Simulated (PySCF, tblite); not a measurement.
# C₅H₁₁FGeS₂: geometry, infrared bands and NMR shifts

Wanted: the infrared bands and NMR shifts of C₅H₁₁FGeS₂ (`C[CH2][Ge@@H]1[S]C[C@H](CF)[S]1`), by calculation.

Computed with tblite 0.8.0 and PySCF 2.14.0, with density-fitted response routines of our own, on a single molecule in the gas phase. Atoms count from 0, in the outputs and in this text.

## Step 1: The starting structure

20 atoms, charge 0, multiplicity 1; geometry from: force field or distance geometry start.

Bonds of the start (Å): C0–C1 1.52, C1–Ge2 1.91, Ge2–S3 2.24, S3–C4 1.82, C4–C5 1.48, C5–C6 1.49, C6–F7 1.39, C5–S8 1.83, S8–Ge2 2.25, C0–H9 1.11, C0–H10 1.10, C0–H11 1.11, C1–H12 1.08, C1–H13 1.13, Ge2–H14 1.52, C4–H15 1.10, C4–H16 1.13, C5–H17 1.13, C6–H18 1.12, C6–H19 1.10.

## Step 2: Optimising the geometry with GFN2-xTB

The job: settings as JSON, then the geometry in Å.

```
{"job": {"kind": "relax", "xc": "GFN2-xTB", "basis": "xTB"}, "charge": 0, "multiplicity": 1}
C      3.313900     0.843700    -0.416400
C      2.534700    -0.456100    -0.369300
Ge     0.989000    -0.412700     0.750300
S     -0.366100    -2.070500     0.104800
C     -1.656900    -1.069000    -0.698300
C     -1.930200     0.101700     0.171300
C     -3.220800     0.810700    -0.080800
F     -4.220600    -0.124500     0.132400
S     -0.461300     1.195800     0.132500
H      2.653800     1.706300    -0.194900
H      4.128000     0.840100     0.318400
H      3.763500     0.885300    -1.428100
H      2.334300    -0.789600    -1.382100
H      3.238800    -1.216900     0.077100
H      1.238000    -0.398800     2.253000
H     -2.531100    -1.673200    -0.970000
H     -1.141200    -0.652900    -1.619700
H     -1.950800    -0.298700     1.230500
H     -3.383900     1.607600     0.683300
H     -3.336000     1.182400    -1.106900
```

The run is started by

```sh
OMP_NUM_THREADS=1 python probes_run.py task.json out
```

The driver reads the jobs from task.json and runs them one after another.

Log:

```text
step      E/eV     max force
  0    -802.61265    2.269
  1    -802.84812    0.856
  2    -802.92203    0.622
  3    -802.99131    0.518
  4    -803.02757    0.428
  5    -803.04176    0.270
  6    -803.05023    0.237
  7    -803.05740    0.298
  8    -803.06668    0.392
  9    -803.07584    0.308
 10    -803.08305    0.182
 11    -803.08923    0.189
 12    -803.09696    0.279
 13    -803.10749    0.356
 14    -803.11905    0.332
 15    -803.12909    0.280
 16    -803.13797    0.247
 17    -803.14660    0.234
 18    -803.15491    0.250
 19    -803.16241    0.251
 20    -803.16914    0.210
 21    -803.17588    0.215
 22    -803.18364    0.282
 23    -803.19204    0.279
 24    -803.19918    0.191
 25    -803.20457    0.150
 26    -803.20925    0.197
 27    -803.21377    0.234
 28    -803.21785    0.209
 29    -803.22114    0.150
 30    -803.22400    0.135
 31    -803.22730    0.184
 32    -803.23113    0.237
 33    -803.23438    0.221
 34    -803.23730    0.160
 35    -803.23937    0.101
 36    -803.24140    0.118
 37    -803.24298    0.145
 38    -803.24502    0.145
 39    -803.24670    0.107
 40    -803.24818    0.077
 41    -803.24957    0.088
 42    -803.25145    0.137
 43    -803.25398    0.169
 44    -803.25673    0.150
 45    -803.25878    0.091
 46    -803.26000    0.086
 47    -803.26092    0.074
 48    -803.26179    0.074
 49    -803.26242    0.067
 50    -803.26293    0.040
 51    -803.26325    0.035
 52    -803.26350    0.032
 53    -803.26373    0.034
 54    -803.26390    0.024
 55    -803.26402    0.025
 56    -803.26411    0.022
 57    -803.26418    0.019
 58    -803.26423    0.015
 59    -803.26428    0.015
 60    -803.26432    0.015
 61    -803.26436    0.013
 62    -803.26440    0.012
 63    -803.26443    0.013
 64    -803.26448    0.018
 65    -803.26453    0.023
 66    -803.26460    0.024
 67    -803.26468    0.022
 68    -803.26478    0.020
 69    -803.26487    0.020
 70    -803.26494    0.017
 71    -803.26498    0.015
 72    -803.26502    0.014
 73    -803.26506    0.016
 74    -803.26512    0.020
 75    -803.26519    0.025
 76    -803.26526    0.022
 77    -803.26533    0.018
 78    -803.26539    0.019
 79    -803.26545    0.025
 80    -803.26551    0.031
 81    -803.26556    0.027
 82    -803.26560    0.016
 83    -803.26563    0.014
 84    -803.26565    0.014
 85    -803.26569    0.021
 86    -803.26573    0.027
 87    -803.26578    0.023
 88    -803.26582    0.014
 89    -803.26585    0.013
 90    -803.26588    0.015
 91    -803.26591    0.018
 92    -803.26594    0.015
 93    -803.26596    0.011
 94    -803.26597    0.009
```

Hardware: 1 thread of Arm Neoverse N1, shared host.

Along the way: (not every step is listed)

```tsv
step	energy from step 0 (eV)	largest force (eV/Å)
0	0.0000	2.2689
1	-0.2355	0.8557
2	-0.3094	0.6220
3	-0.3787	0.5176
4	-0.4149	0.4280
5	-0.4291	0.2699
6	-0.4376	0.2366
7	-0.4447	0.2980
8	-0.4540	0.3917
16	-0.5253	0.2467
24	-0.5865	0.1907
32	-0.6185	0.2370
40	-0.6355	0.0774
48	-0.6491	0.0745
56	-0.6515	0.0222
64	-0.6518	0.0177
72	-0.6524	0.0138
80	-0.6529	0.0309
88	-0.6532	0.0140
89	-0.6532	0.0130
90	-0.6532	0.0152
91	-0.6533	0.0176
92	-0.6533	0.0154
93	-0.6533	0.0108
94	-0.6533	0.0086
```

Distances of close pairs at the start and the end, largest changes first:

```tsv
bond	before (Å)	after (Å)	change (Å)
C1–Ge2	1.909	2.010	+0.101
C4–H16	1.135	1.091	-0.044
C5–H17	1.133	1.093	-0.039
C1–H13	1.129	1.090	-0.039
C4–C5	1.484	1.516	+0.032
C5–C6	1.494	1.522	+0.028
C6–H18	1.116	1.094	-0.022
C0–H9	1.109	1.089	-0.020
```

The end geometry stands in the next job.

## Step 3: Harmonic vibrations with GFN2-xTB

The job: settings as JSON, then the geometry in Å.

```
{"job": {"kind": "ir", "xc": "GFN2-xTB", "basis": "xTB"}, "charge": 0, "multiplicity": 1}
C      3.286783     0.938493    -0.350833
C      2.585509    -0.392727    -0.572268
Ge     0.996033    -0.609588     0.639575
S     -0.418135    -2.290205     0.197069
C     -1.725748    -1.209069    -0.484787
C     -1.935825     0.034923     0.355496
C     -3.072433     0.884417    -0.195487
F     -4.252717     0.189052    -0.137752
S     -0.435201     1.096722     0.357969
H      2.601452     1.765520    -0.527756
H      3.652531     1.015092     0.671176
H      4.132998     1.037350    -1.028405
H      2.237155    -0.471527    -1.603493
H      3.268914    -1.221950    -0.390581
H      1.428286    -0.694859     2.112459
H     -2.635137    -1.810452    -0.488054
H     -1.463053    -0.945278    -1.510163
H     -2.156232    -0.242731     1.389933
H     -3.202320     1.794135     0.397753
H     -2.898010     1.143360    -1.244583
```

Log:

```text
mode    cm-1     km/mol
  1      25.3      0.14
  2      42.3      0.31
  3      71.5      0.81
  4      99.2      7.18
  5     122.0      1.39
  6     137.8     14.89
  7     188.2      7.00
  8     200.6      1.98
  9     233.4      3.26
 10     247.9      2.34
 11     314.1      9.59
 12     370.3      0.49
 13     374.1     22.67
 14     397.6     14.14
 15     441.8     13.18
 16     523.0     25.97
 17     551.4    152.87
 18     599.9    140.67
 19     694.3      0.32
 20     730.1    111.04
 21     745.7      2.93
 22     888.3      3.29
 23     917.6      2.17
 24     958.0     17.56
 25     999.9     17.04
 26    1025.3     52.20
 27    1061.7     29.77
 28    1063.9      4.45
 29    1087.8     26.03
 30    1113.8      3.19
 31    1180.8      7.37
 32    1206.9      4.78
 33    1218.3      3.05
 34    1230.9      6.07
 35    1237.9      6.85
 36    1292.9      4.19
 37    1320.7      8.09
 38    1410.3      4.76
 39    1435.4      5.56
 40    1441.2      0.30
 41    1446.7      1.26
 42    1492.5      6.45
 43    1494.1      3.09
 44    1745.6    380.04
 45    2941.1      2.34
 46    2957.6     16.95
 47    2958.0     26.87
 48    2965.7     12.80
 49    2972.9     18.47
 50    2975.9     16.75
 51    2995.7      1.53
 52    3018.0     44.10
 53    3020.7     31.49
 54    3026.3     14.90
```

Hardware: 1 thread of Arm Neoverse N1, shared host.

Which atoms move in the most intense modes:

```tsv
cm⁻¹	km/mol	atoms
551	152.9	H14 86 %
600	140.7	H14 78 %
730	111.0	H13 25 %, H12 24 %, H14 17 %, C1 16 %
1025	52.2	C6 41 %, F7 27 %, C5 17 %
1062	29.8	C6 21 %, C5 18 %, C4 10 %
1746	380.0	H14 98 %
3018	44.1	H11 83 %
3021	31.5	H9 66 %, H10 24 %
```

## Step 4: Shielding tensors: PBE0/pcSseg-1

The job, as its differences from that of step 3:

```diff
@@ -1,2 +1,2 @@
-{"job": {"kind": "ir", "xc": "GFN2-xTB", "basis": "xTB"}, "charge": 0, "multiplicity": 1}
+{"job": {"kind": "nmr", "xc": "PBE0", "basis": "pcSseg-1"}, "charge": 0, "multiplicity": 1}
 C      3.286783     0.938493    -0.350833
```

Level: GIAO PBE0/pcSseg-1 NMR shielding, non-relativistic, gas phase.

Log:

```text
coarse grid: 78440 points
cycle   1  E = -3169.1667981236  dE =  2.434e-01  |g| = 1.027e+00  |ddm| = 4.159e+00
cycle   2  E = -3169.0931849926  dE =  7.361e-02  |g| = 1.199e+00  |ddm| = 1.460e+00
cycle   3  E = -3169.2764327755  dE = -1.832e-01  |g| = 1.193e-01  |ddm| = 9.498e-01
cycle   4  E = -3169.2788141892  dE = -2.381e-03  |g| = 4.651e-02  |ddm| = 1.425e-01
cycle   5  E = -3169.2791822531  dE = -3.681e-04  |g| = 8.328e-03  |ddm| = 4.293e-02
cycle   6  E = -3169.2791955428  dE = -1.329e-05  |g| = 3.181e-03  |ddm| = 1.360e-02
cycle   7  E = -3169.2791983569  dE = -2.814e-06  |g| = 6.751e-04  |ddm| = 4.638e-03
final grid: 163272 points
cycle   8  E = -3169.2792728512  dE = -4.755e-08  |g| = 8.561e-04  |ddm| = 2.757e-03
cycle   9  E = -3169.2792726422  dE =  2.090e-07  |g| = 1.233e-03  |ddm| = 2.135e-03
cycle  10  E = -3169.2792730343  dE = -3.921e-07  |g| = 1.055e-04  |ddm| = 1.365e-03
cycle  11  E = -3169.2792730369  dE = -2.620e-09  |g| = 1.346e-05  |ddm| = 1.168e-04
cycle  12  E = -3169.2792730370  dE = -4.184e-11  |g| = 4.815e-06  |ddm| = 1.942e-05
converged SCF energy = -3169.2792730370

GIAO shielding tensors (ppm)
atom      isotropic    diamagn.    paramagn.     s11        s22        s33       span
  0 C      176.318     246.521     -70.203    167.864    172.450    188.641     20.777
  1 C      162.728     252.273     -89.545    149.570    159.950    178.663     29.093
  2 Ge    1235.808    2757.860   -1522.053   1107.635   1287.715   1312.073    204.439
  3 S      596.035    1057.627    -461.592    450.106    557.527    780.472    330.367
  4 C      142.683     252.010    -109.326    112.386    149.555    166.109     53.723
  5 C      127.707     251.956    -124.249     88.617    138.559    155.945     67.328
  6 C       99.637     243.911    -144.275     62.369     84.617    151.923     89.555
  7 F      409.223     467.922     -58.699    369.415    400.353    457.900     88.484
  8 S      602.095    1059.957    -457.862    465.546    519.458    821.281    355.735
  9 H       30.620      30.610       0.010     24.265     32.031     35.564     11.300
 10 H       30.616      28.825       1.792     25.752     28.805     37.293     11.541
 11 H       30.210      26.248       3.962     24.734     26.840     39.057     14.323
 12 H       30.386      32.335      -1.948     25.172     30.140     35.848     10.676
 13 H       30.237      30.226       0.011     24.466     29.057     37.188     12.722
 14 H       25.424      29.680      -4.256     18.593     19.909     37.771     19.178
 15 H       28.302      30.201      -1.899     20.635     28.067     36.203     15.567
 16 H       29.418      31.879      -2.461     23.846     27.929     36.478     12.633
 17 H       28.429      31.971      -3.542     24.221     25.895     35.172     10.951
 18 H       26.596      28.611      -2.015     20.078     28.525     31.185     11.107
 19 H       27.267      29.051      -1.784     22.147     28.982     30.673      8.527
```

It took 2.3 min on 1 thread of Arm Neoverse N1, shared host; peak memory 1.1 GiB.

Shifts follow as δ = σ(reference) − σ, with reference shieldings (ppm) from runs at the same level and on the same kind of geometry: ¹H TMS 31.72, ¹³C TMS 186.9, ¹⁹F CFCl3 170.9, ³³S CS2 504, ⁷³Ge GeMe4 1331. The references are single molecules in the gas phase, so shifts against H2O, NH3, PH3, H3PO4 or CFCl3 are not on the usual liquid scales and can be off by tens of ppm. Atoms listed in one row are averaged.

```tsv
atoms	environment	σ (ppm)	δ (ppm)
C6	sp3 CH2 bonded to F	99.6	87.3
C5	sp3 CH bonded to S	127.7	59.2
C4	sp3 CH2 bonded to S	142.7	44.2
C1	sp3 CH2 bonded to Ge	162.7	24.2
C0	methyl carbon	176.3	10.6
H14	hydrogen on a germanium bonded to C, 2 S, in a 5-membered ring	25.42	6.29
H18	hydrogen on an sp3 CH2 bonded to F	26.60	5.12
H19	hydrogen on an sp3 CH2 bonded to F	27.27	4.45
H15	hydrogen on an sp3 CH2 bonded to S	28.30	3.42
H17	hydrogen on an sp3 CH bonded to S	28.43	3.29
H16	hydrogen on an sp3 CH2 bonded to S	29.42	2.30
H13	hydrogen on an sp3 CH2 bonded to Ge	30.24	1.48
H12	hydrogen on an sp3 CH2 bonded to Ge	30.39	1.33
H9, H10, H11	hydrogen on a methyl carbon	30.48	1.23
Ge2	germanium bonded to C, 2 S, H, in a 5-membered ring	1236	95
S3	sulfur bonded to C, Ge, in a 5-membered ring	596	-92
S8	sulfur bonded to C, Ge, in a 5-membered ring	602	-98
F7	fluorine on an sp3 carbon	409.2	-238.3
```

Charges from the same density, by scheme (e):

```tsv
atoms	Mulliken	IAO	Hirshfeld	ESP fit
C0	-0.28	-0.41	-0.12	-0.28
C1	-0.50	-0.48	-0.14	0.03
Ge2	0.41	0.63	0.33	0.41
S3	-0.16	-0.17	-0.11	-0.26
C4	-0.25	-0.33	-0.08	-0.40
C5	-0.44	-0.19	-0.04	-0.04
C6	0.26	0.04	0.02	0.06
F7	-0.34	-0.32	-0.11	-0.24
S8	-0.17	-0.20	-0.10	-0.34
```

Mayer bond orders: C0–C1 1.03, C1–Ge2 0.95, Ge2–S3 1.00, S3–C4 0.99, C4–C5 0.94, C5–C6 0.99, C6–F7 0.89, C5–S8 1.00, S8–Ge2 0.97.

Ring of atoms Ge2, S3, C4, C5, S8: NICS(0) -9.7, NICS(1) -5.3, NICS(1)zz -1.9 ppm (means of both faces).

Orbitals, density, ELF and potential are computed afterwards from the orbital file.

Frontier orbitals at PBE0/pcSseg-1, with the share of their density that lies nearest to each atom:

```tsv
orbital	energy (eV)	lies on
HOMO	-6.96	S3 68 %
LUMO	-0.36	S3, S8 about 23 % each; Ge2 18 %; C4, C5 about 6 % each
```

ELF in a plane through or near 8 of the atoms.

Ten even steps from ' ' (0.00) to '@' (1.00):
```
                                                        
                                                        
                                                        
                                                        
              ::##**      ::----        ..              
            ..##@@@@--  ::**%%##::    ::==::            
        ==++--##@@@@==  ==%%@@%%--  ::**++::            
      --@@@@%%++@@@@..  ++%%@@%%--  ====----==++..      
      ==@@@@%%..**==    ==%%%%%%--::**==--**%%%%--      
      ..**##**##@@**--::::==++--::==++==--####%%::      
          ..::**::..##==::::..  ==##==....##%%**..      
            **%%::..##==::::  ::++..++==  ..--::        
          --@@@@@@++==----==--++==%%%%@@**              
          ==@@@@@@--  ..==%%##**%%**@@@@@@++            
          ..%%@@**    ..**%%++==**::%%@@@@==            
                      ..##@@@@%%**..  ::::              
                      ..++%%@@%%**..                    
                        ::==****--..                    
                          ..::::..                      
                                                        
```
The map spans 13.7 Å across and 9.8 Å up, centred on the molecule. Atoms in the plane (x, y in Å): C0 (-3.3, 0.8), C1 (-2.6, -0.5), C4 (1.8, -1.1), C6 (3.0, 1.0), F7 (4.2, 0.4), H9 (-2.7, 1.7), H13 (-3.2, -1.3), H15 (2.7, -1.7).

On the surface of density 0.002 e/bohr³ the electrostatic potential runs from -0.89 V near F7 to 1.07 V near H14.

## Step 5: Outcome

| quantity | value |
| --- | --- |
| strongest single infrared mode (GFN2-xTB) | 1746 cm⁻¹, 380 km/mol |
| zero-point energy (GFN2-xTB) | 93.2 kcal/mol |
| ¹³C shifts against TMS (PBE0/pcSseg-1) | 87.3, 59.2, 44.2, 24.2, 10.6 ppm |
| ¹H shifts against TMS (PBE0/pcSseg-1, means over atoms taken as alike) | 6.29, 5.12, 4.45, 3.42, 3.29, 2.30, 1.48, 1.33, 1.23 ppm |
| ⁷³Ge shifts against GeMe4 (PBE0/pcSseg-1) | 95 ppm |
| ³³S shifts against CS2 (PBE0/pcSseg-1) | -92, -98 ppm |
| ¹⁹F shifts against CFCl3 (PBE0/pcSseg-1) | -238.3 ppm |
| surface potential, least and greatest | -0.89 V and 1.07 V |

**Reading.** Relaxing lowered the energy by 0.653 eV in 94 steps; the close pair that moved most is C1–Ge2, from 1.909 to 2.010 Å. All 54 modes are real, so the xTB geometry is a minimum. The strongest single mode, at 1746 cm⁻¹, moves mainly H14. GFN2-xTB is a fitted tight-binding method: band positions and strengths are rough. Its intensities can rank the bands wrongly. C6 (sp3 CH2 bonded to F) lies farthest downfield among carbon, at 87.3 ppm; deshielded by the electronegative neighbour. At PBE0/pcSseg-1: The widest tensor belongs to S8: span 356 ppm, with a paramagnetic part of -458 ppm. By nearest atom (PBE0/pcSseg-1), the HOMO sits on S3 68 % and the LUMO on S3, S8 about 23 % each; Ge2 18 %. Spin-orbit coupling is left out, which matters for shieldings and couplings at and beside the heavy atoms.
